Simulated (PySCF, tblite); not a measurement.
**CH₁₄SeSi₅: geometry, infrared bands and NMR shifts**

Aim: predict the infrared bands and NMR shifts of CH₁₄SeSi₅ (`[SiH3]C[Si@H]([SiH2][SiH3])[Se][SiH3]`).

Computed with tblite 0.8.0 and PySCF 2.14.0, with density-fitted response routines of our own, on a single molecule in the gas phase. Atoms count from 0, in the outputs and in this text.

### Step 1. The starting structure

21 atoms, charge 0, multiplicity 1; geometry from: force field or distance geometry start.

Bonds of the start (Å): Si0–C1 1.86, C1–Si2 1.88, Si2–Si3 2.24, Si3–Si4 2.23, Si2–Se5 2.26, Se5–Si6 2.28, Si0–H7 1.49, Si0–H8 1.47, Si0–H9 1.47, C1–H10 1.11, C1–H11 1.10, Si2–H12 1.45, Si3–H13 1.46, Si3–H14 1.50, Si4–H15 1.45, Si4–H16 1.48, Si4–H17 1.46, Si6–H18 1.46, Si6–H19 1.48, Si6–H20 1.49.

### Step 2. Geometry optimisation with GFN2-xTB

Job settings and geometry (Å):

```
{"job": {"kind": "relax", "xc": "GFN2-xTB", "basis": "xTB"}, "charge": 0, "multiplicity": 1}
Si    -0.893500     2.512600     0.000100
C     -0.117100     1.557300    -1.400400
Si     0.184500    -0.163300    -0.692900
Si    -1.848300    -0.783100     0.013200
Si    -1.896400    -2.908900     0.699600
Se     1.537900    -0.056200     1.111500
Si     3.748200    -0.038300     0.538500
H     -2.235300     1.914700     0.240400
H     -0.110600     2.240700     1.212400
H     -1.014500     3.943800    -0.293700
H     -0.861700     1.437500    -2.211600
H      0.814800     2.020700    -1.752900
H      0.713500    -1.077200    -1.690200
H     -2.777900    -0.550200    -1.082500
H     -2.158600     0.106900     1.174700
H     -1.040100    -3.790300    -0.061200
H     -3.298600    -3.358900     0.571100
H     -1.576500    -2.916100     2.128500
H      4.136300    -1.151500    -0.315200
H      4.172200     1.273800     0.007000
H      4.512800    -0.196900     1.803100
```

On the command line:

```console
> OMP_NUM_THREADS=1 python probes_run.py task.json out
```

The driver reads the jobs from task.json and runs them one after another.

Log:

```text
step      E/eV     max force
  0    -574.08446    1.202
  1    -574.19263    0.731
  2    -574.29171    0.567
  3    -574.34898    0.642
  4    -574.45905    0.591
  5    -574.51136    0.607
  6    -574.55250    0.635
  7    -574.59264    0.491
  8    -574.62850    0.366
  9    -574.65903    0.394
 10    -574.68484    0.377
 11    -574.70665    0.414
 12    -574.72651    0.310
 13    -574.74350    0.322
 14    -574.75769    0.310
 15    -574.77386    0.317
 16    -574.79345    0.331
 17    -574.81056    0.314
 18    -574.82150    0.215
 19    -574.82814    0.171
 20    -574.83431    0.211
 21    -574.84332    0.270
 22    -574.85284    0.234
 23    -574.85990    0.177
 24    -574.86467    0.157
 25    -574.86876    0.182
 26    -574.87283    0.193
 27    -574.87703    0.222
 28    -574.88076    0.181
 29    -574.88407    0.136
 30    -574.88727    0.150
 31    -574.89001    0.145
 32    -574.89242    0.136
 33    -574.89484    0.130
 34    -574.89728    0.108
 35    -574.89948    0.110
 36    -574.90105    0.092
 37    -574.90215    0.084
 38    -574.90331    0.104
 39    -574.90483    0.104
 40    -574.90663    0.098
 41    -574.90848    0.122
 42    -574.91018    0.110
 43    -574.91165    0.067
 44    -574.91292    0.078
 45    -574.91418    0.098
 46    -574.91567    0.114
 47    -574.91774    0.122
 48    -574.92051    0.178
 49    -574.92357    0.169
 50    -574.92619    0.103
 51    -574.92808    0.114
 52    -574.92951    0.094
 53    -574.93089    0.113
 54    -574.93208    0.073
 55    -574.93306    0.075
 56    -574.93404    0.081
 57    -574.93510    0.105
 58    -574.93606    0.091
 59    -574.93664    0.054
 60    -574.93694    0.054
 61    -574.93719    0.051
 62    -574.93755    0.069
 63    -574.93798    0.059
 64    -574.93836    0.035
 65    -574.93859    0.028
 66    -574.93875    0.040
 67    -574.93891    0.045
 68    -574.93910    0.042
 69    -574.93929    0.046
 70    -574.93947    0.040
 71    -574.93964    0.034
 72    -574.93980    0.031
 73    -574.93992    0.025
 74    -574.94000    0.019
 75    -574.94006    0.023
 76    -574.94014    0.033
 77    -574.94026    0.043
 78    -574.94039    0.036
 79    -574.94049    0.017
 80    -574.94054    0.013
 81    -574.94058    0.018
 82    -574.94063    0.024
 83    -574.94070    0.025
 84    -574.94078    0.020
 85    -574.94085    0.017
 86    -574.94090    0.013
 87    -574.94094    0.015
 88    -574.94099    0.017
 89    -574.94107    0.021
 90    -574.94118    0.028
 91    -574.94130    0.024
 92    -574.94137    0.014
 93    -574.94140    0.011
 94    -574.94144    0.016
 95    -574.94151    0.030
 96    -574.94166    0.047
 97    -574.94188    0.055
 98    -574.94211    0.042
 99    -574.94225    0.018
100    -574.94233    0.018
101    -574.94241    0.023
102    -574.94258    0.034
103    -574.94287    0.043
104    -574.94322    0.033
105    -574.94344    0.029
106    -574.94356    0.030
107    -574.94368    0.026
108    -574.94384    0.031
109    -574.94413    0.035
110    -574.94452    0.039
111    -574.94483    0.029
112    -574.94502    0.023
113    -574.94514    0.024
114    -574.94523    0.029
115    -574.94533    0.031
116    -574.94546    0.034
117    -574.94565    0.030
118    -574.94581    0.028
119    -574.94601    0.031
120    -574.94616    0.030
121    -574.94626    0.025
122    -574.94633    0.019
123    -574.94642    0.023
124    -574.94659    0.036
125    -574.94689    0.059
126    -574.94727    0.067
127    -574.94763    0.052
128    -574.94790    0.044
129    -574.94815    0.043
130    -574.94846    0.044
131    -574.94894    0.045
132    -574.94968    0.063
133    -574.95010    0.062
134    -574.95062    0.063
135    -574.95130    0.087
136    -574.95193    0.097
137    -574.95291    0.059
138    -574.95363    0.041
139    -574.95409    0.043
140    -574.95459    0.048
141    -574.95499    0.056
142    -574.95535    0.043
143    -574.95574    0.035
144    -574.95610    0.033
145    -574.95642    0.040
146    -574.95683    0.045
147    -574.95718    0.050
148    -574.95757    0.053
149    -574.95800    0.047
150    -574.95844    0.048
151    -574.95877    0.044
152    -574.95905    0.041
153    -574.95934    0.037
154    -574.95974    0.033
155    -574.96003    0.032
156    -574.96027    0.044
157    -574.96045    0.041
158    -574.96063    0.039
159    -574.96079    0.032
160    -574.96094    0.025
161    -574.96106    0.026
162    -574.96121    0.024
163    -574.96138    0.031
164    -574.96153    0.030
165    -574.96166    0.022
166    -574.96180    0.024
167    -574.96200    0.038
168    -574.96223    0.046
169    -574.96247    0.037
170    -574.96269    0.045
171    -574.96288    0.041
172    -574.96304    0.029
173    -574.96315    0.029
174    -574.96323    0.026
175    -574.96333    0.032
176    -574.96343    0.032
177    -574.96352    0.021
178    -574.96358    0.014
179    -574.96363    0.012
180    -574.96367    0.015
181    -574.96372    0.016
182    -574.96376    0.019
183    -574.96381    0.019
184    -574.96387    0.020
185    -574.96395    0.021
186    -574.96402    0.022
187    -574.96407    0.016
188    -574.96413    0.015
189    -574.96419    0.019
190    -574.96427    0.026
191    -574.96437    0.029
192    -574.96446    0.027
193    -574.96455    0.019
194    -574.96463    0.017
195    -574.96470    0.020
196    -574.96478    0.024
197    -574.96486    0.024
198    -574.96497    0.026
199    -574.96508    0.024
200    -574.96518    0.027
201    -574.96527    0.024
202    -574.96533    0.019
203    -574.96540    0.020
204    -574.96547    0.022
205    -574.96554    0.022
206    -574.96558    0.021
207    -574.96563    0.016
208    -574.96566    0.010
209    -574.96568    0.011
210    -574.96571    0.011
211    -574.96573    0.010
```

Step by step: (not every step is listed)

```
step  energy from step 0 (eV)  largest force (eV/Å)
   0                   0.0000                1.2019
   1                  -0.1082                0.7312
   2                  -0.2072                0.5669
   3                  -0.2645                0.6423
   4                  -0.3746                0.5908
   5                  -0.4269                0.6075
   6                  -0.4680                0.6346
   7                  -0.5082                0.4907
   8                  -0.5440                0.3665
  27                  -0.7926                0.2217
  46                  -0.8312                0.1137
  65                  -0.8541                0.0281
  84                  -0.8563                0.0202
 103                  -0.8584                0.0429
 122                  -0.8619                0.0189
 141                  -0.8705                0.0560
 160                  -0.8765                0.0250
 179                  -0.8792                0.0116
 198                  -0.8805                0.0263
 206                  -0.8811                0.0210
 207                  -0.8812                0.0155
 208                  -0.8812                0.0100
 209                  -0.8812                0.0107
 210                  -0.8812                0.0114
 211                  -0.8813                0.0102
```

Distances of close pairs at the start and the end, largest changes first:

```
   bond  before (Å)  after (Å)  change (Å)
Si2–Si3       2.239      2.329      +0.090
Si2–Se5       2.258      2.348      +0.090
Si3–Si4       2.234      2.322      +0.087
 Si0–C1       1.865      1.905      +0.041
Si6–H20       1.486      1.453      -0.033
Se5–Si6       2.283      2.258      -0.025
 C1–Si2       1.885      1.910      +0.025
 Si0–H7       1.489      1.464      -0.025
```

The next job starts from the end point, and lists it.

### Step 3. Infrared spectrum with GFN2-xTB

Job settings and geometry (Å):

```
{"job": {"kind": "ir", "xc": "GFN2-xTB", "basis": "xTB"}, "charge": 0, "multiplicity": 1}
Si    -0.390382     2.761991     0.095535
C      0.153003     1.526733    -1.249738
Si     0.037716    -0.326989    -0.804471
Si    -2.038728    -1.195100    -0.203403
Si    -1.999630    -3.187928     0.986907
Se     1.429845    -0.721087     1.044691
Si     3.340789     0.339488     0.477451
H     -1.818889     2.580931     0.358143
H      0.383891     2.554033     1.317987
H     -0.144418     4.117833    -0.406056
H     -0.453869     1.688238    -2.140496
H      1.181570     1.758259    -1.533401
H      0.747434    -1.053137    -1.876493
H     -2.783547    -1.313567    -1.470334
H     -2.787372    -0.153727     0.519187
H     -1.371515    -4.258606     0.207395
H     -3.349071    -3.655839     1.319283
H     -1.264832    -3.056738     2.242760
H      3.635549     0.018953    -0.915470
H      3.140663     1.776331     0.639040
H      4.342873    -0.183127     1.391013
```

Log:

```text
mode    cm-1     km/mol
  1      10.3      0.33
  2      19.6      0.06
  3      29.4      2.16
  4      44.7      0.38
  5      55.7      0.26
  6      76.6      0.86
  7      84.8      0.82
  8      91.0      1.43
  9      99.9      0.35
 10     122.3      2.02
 11     142.0      2.61
 12     225.0      5.23
 13     280.4     57.85
 14     331.6     14.66
 15     379.9     25.48
 16     389.9     14.67
 17     444.3     18.65
 18     454.2     14.09
 19     477.9     19.66
 20     491.2     20.76
 21     521.2     44.17
 22     526.1     34.75
 23     537.1     40.29
 24     548.2    208.09
 25     567.7    231.71
 26     606.6    175.92
 27     630.7    303.88
 28     694.0    208.51
 29     706.8     23.75
 30     754.6    715.17
 31     760.6     87.56
 32     770.7    501.76
 33     780.9    173.65
 34     785.5    367.12
 35     793.0    262.88
 36     797.2    383.19
 37     803.2     82.98
 38     808.7     19.02
 39     815.3    150.77
 40     832.0    202.31
 41    1008.8      4.04
 42    1120.6     53.41
 43    1439.5      1.27
 44    2114.5    137.92
 45    2144.0    322.85
 46    2163.1    205.39
 47    2228.0    358.57
 48    2234.8    280.89
 49    2241.4    350.12
 50    2262.7    279.55
 51    2275.4    131.73
 52    2278.3    258.21
 53    2285.4    324.83
 54    2287.1    233.12
 55    2345.2    239.06
 56    2954.7     28.71
 57    2979.3     21.17
```

The strongest bands and the atoms that carry them (share of the mass-weighted mode):

```
cm⁻¹  km/mol                         atoms
 755   715.2  H20 38 %, H18 37 %, H19 16 %
 771   501.8  H17 23 %, H15 20 %, H16 19 %
 786   367.1   H19 36 %, H18 25 %, H9 11 %
 797   383.2              H9 36 %, H8 31 %
2144   322.9                      H13 95 %
2228   358.6                      H16 92 %
2241   350.1                       H9 95 %
2285   324.8   H19 61 %, H8 24 %, H18 11 %
```

### Step 4. Shielding tensors: PBE0/pcSseg-1

Settings changed since step 3:

```diff
@@ -1,2 +1,2 @@
-{"job": {"kind": "ir", "xc": "GFN2-xTB", "basis": "xTB"}, "charge": 0, "multiplicity": 1}
+{"job": {"kind": "nmr", "xc": "PBE0", "basis": "pcSseg-1"}, "charge": 0, "multiplicity": 1}
 Si    -0.390382     2.761991     0.095535
```

Method: GIAO PBE0/pcSseg-1 NMR shielding, non-relativistic, gas phase.

Log:

```text
coarse grid: 79184 points
cycle   1  E = -3894.2758578352  dE = -1.041e+00  |g| = 7.245e-01  |ddm| = 4.213e+00
cycle   2  E = -3894.2761405581  dE = -2.827e-04  |g| = 4.732e-01  |ddm| = 7.944e-01
cycle   3  E = -3894.3126298317  dE = -3.649e-02  |g| = 1.632e-01  |ddm| = 5.434e-01
cycle   4  E = -3894.3196322616  dE = -7.002e-03  |g| = 2.988e-02  |ddm| = 1.739e-01
cycle   5  E = -3894.3198035560  dE = -1.713e-04  |g| = 7.685e-03  |ddm| = 4.153e-02
cycle   6  E = -3894.3198223379  dE = -1.878e-05  |g| = 1.967e-03  |ddm| = 1.421e-02
cycle   7  E = -3894.3198230980  dE = -7.601e-07  |g| = 4.219e-04  |ddm| = 2.984e-03
final grid: 159120 points
cycle   8  E = -3894.3199272677  dE = -8.301e-08  |g| = 4.890e-04  |ddm| = 2.665e-03
cycle   9  E = -3894.3199272441  dE =  2.363e-08  |g| = 5.828e-04  |ddm| = 1.433e-03
cycle  10  E = -3894.3199273315  dE = -8.737e-08  |g| = 5.080e-05  |ddm| = 7.729e-04
cycle  11  E = -3894.3199273323  dE = -8.458e-10  |g| = 1.026e-05  |ddm| = 8.679e-05
converged SCF energy = -3894.3199273323

GIAO shielding tensors (ppm)
atom      isotropic    diamagn.    paramagn.     s11        s22        s33       span
  0 Si     428.847     880.637    -451.790    409.540    412.561    464.441     54.902
  1 C      192.489     259.916     -67.427    185.426    190.752    201.289     15.863
  2 Si     362.500     881.986    -519.486    317.283    378.148    392.070     74.787
  3 Si     475.157     882.521    -407.364    454.745    478.536    492.191     37.446
  4 Si     465.809     879.945    -414.136    457.180    465.211    475.037     17.857
  5 Se    2380.724    3007.267    -626.543   2216.121   2352.418   2573.634    357.513
  6 Si     412.964     881.018    -468.054    378.713    401.591    458.589     79.877
  7 H       27.780      30.186      -2.406     23.362     27.145     32.833      9.471
  8 H       27.453      30.614      -3.161     22.802     28.885     30.673      7.871
  9 H       27.743      28.945      -1.202     23.986     24.911     34.333     10.347
 10 H       31.683      32.127      -0.445     26.211     28.456     40.382     14.171
 11 H       31.228      33.525      -2.297     25.849     29.920     37.915     12.066
 12 H       26.010      31.461      -5.450     22.269     24.133     31.628      9.358
 13 H       28.225      30.035      -1.809     23.800     26.074     34.801     11.002
 14 H       28.072      30.949      -2.877     23.484     27.418     33.314      9.831
 15 H       28.187      28.954      -0.767     24.474     26.337     33.748      9.274
 16 H       28.119      28.084       0.035     24.273     25.286     34.799     10.526
 17 H       28.072      29.630      -1.558     23.458     28.326     32.431      8.973
 18 H       27.060      29.894      -2.834     22.981     24.627     33.571     10.589
 19 H       27.090      30.239      -3.149     22.026     26.108     33.135     11.109
 20 H       27.082      29.171      -2.089     22.387     24.348     34.511     12.124
```

It took 76 s on 1 thread of Arm Neoverse V1, shared host; peak memory 1.3 GiB.

The references, computed at this level on geometries of the same kind, shield at (ppm): ¹H TMS 31.72, ¹³C TMS 186.9, ²⁹Si TMS 349.2, ⁷⁷Se Me2Se 1758. Their shielding less the atom's gives the shift. The references are single molecules in the gas phase. Atoms listed in one row are averaged.

```
        atoms                                environment  σ (ppm)  δ (ppm)
           C1                     sp3 CH2 bonded to 2 Si    192.5     -5.6
          H12  hydrogen on a silicon bonded to C, Se, Si    26.01     5.71
H18, H19, H20         hydrogen on a silicon bonded to Se    27.08     4.64
   H7, H8, H9          hydrogen on a silicon bonded to C    27.66     4.06
          H14       hydrogen on a silicon bonded to 2 Si    28.07     3.64
H15, H16, H17         hydrogen on a silicon bonded to Si    28.13     3.59
          H13       hydrogen on a silicon bonded to 2 Si    28.23     3.49
          H11      hydrogen on an sp3 CH2 bonded to 2 Si    31.23     0.49
          H10      hydrogen on an sp3 CH2 bonded to 2 Si    31.68     0.03
          Si2             silicon bonded to C, Se, Si, H    362.5    -13.3
          Si6                  silicon bonded to Se, 3 H    413.0    -63.8
          Si0                   silicon bonded to C, 3 H    428.8    -79.7
          Si4                  silicon bonded to Si, 3 H    465.8   -116.7
          Si3                silicon bonded to 2 Si, 2 H    475.2   -126.0
          Se5                    selenium bonded to 2 Si     2381     -622
```

The run also stored atomic charges by several schemes (e):

```
atoms  Mulliken    IAO  Hirshfeld  ESP fit
  Si0      0.50   0.60       0.30     0.37
   C1     -0.84  -0.80      -0.24    -0.43
  Si2      0.47   0.51       0.24     0.24
  Si3      0.00   0.14       0.15     0.20
  Si4      0.23   0.31       0.22     0.09
  Se5     -0.62  -0.37      -0.15    -0.35
  Si6      0.50   0.49       0.27     0.31
```

Mayer bond orders: Si0–C1 0.90, C1–Si2 0.91, Si2–Si3 0.89, Si3–Si4 0.91, Si2–Se5 0.90, Se5–Si6 0.94.

### Step 5. Summary of results

| quantity | value |
| --- | --- |
| strongest single infrared mode (GFN2-xTB) | 755 cm⁻¹, 715 km/mol |
| zero-point energy (GFN2-xTB) | 78.1 kcal/mol |
| ¹³C shifts against TMS (PBE0/pcSseg-1) | -5.6 ppm |
| ¹H shifts against TMS (PBE0/pcSseg-1, means over atoms taken as alike) | 5.71, 4.64, 4.06, 3.64, 3.59, 3.49, 0.49, 0.03 ppm |
| ²⁹Si shifts against TMS (PBE0/pcSseg-1) | -13.3, -63.8, -79.7, -116.7, -126.0 ppm |
| ⁷⁷Se shifts against Me2Se (PBE0/pcSseg-1) | -622 ppm |

**Reading.** Relaxing lowered the energy by 0.881 eV in 211 steps; the close pair that moved most is Si2–Si3, from 2.239 to 2.329 Å. All 57 modes are real, so the xTB geometry is a minimum. The strongest single mode, at 755 cm⁻¹, moves mainly H20 and H18. GFN2-xTB is a fitted tight-binding method: band positions and strengths are rough. Its intensities can rank the bands wrongly. At PBE0/pcSseg-1: Shielding is most anisotropic at Se5 (span 358 ppm, paramagnetic term -627 ppm). Spin-orbit coupling is left out, which matters for shieldings and couplings at and beside the heavy atoms.
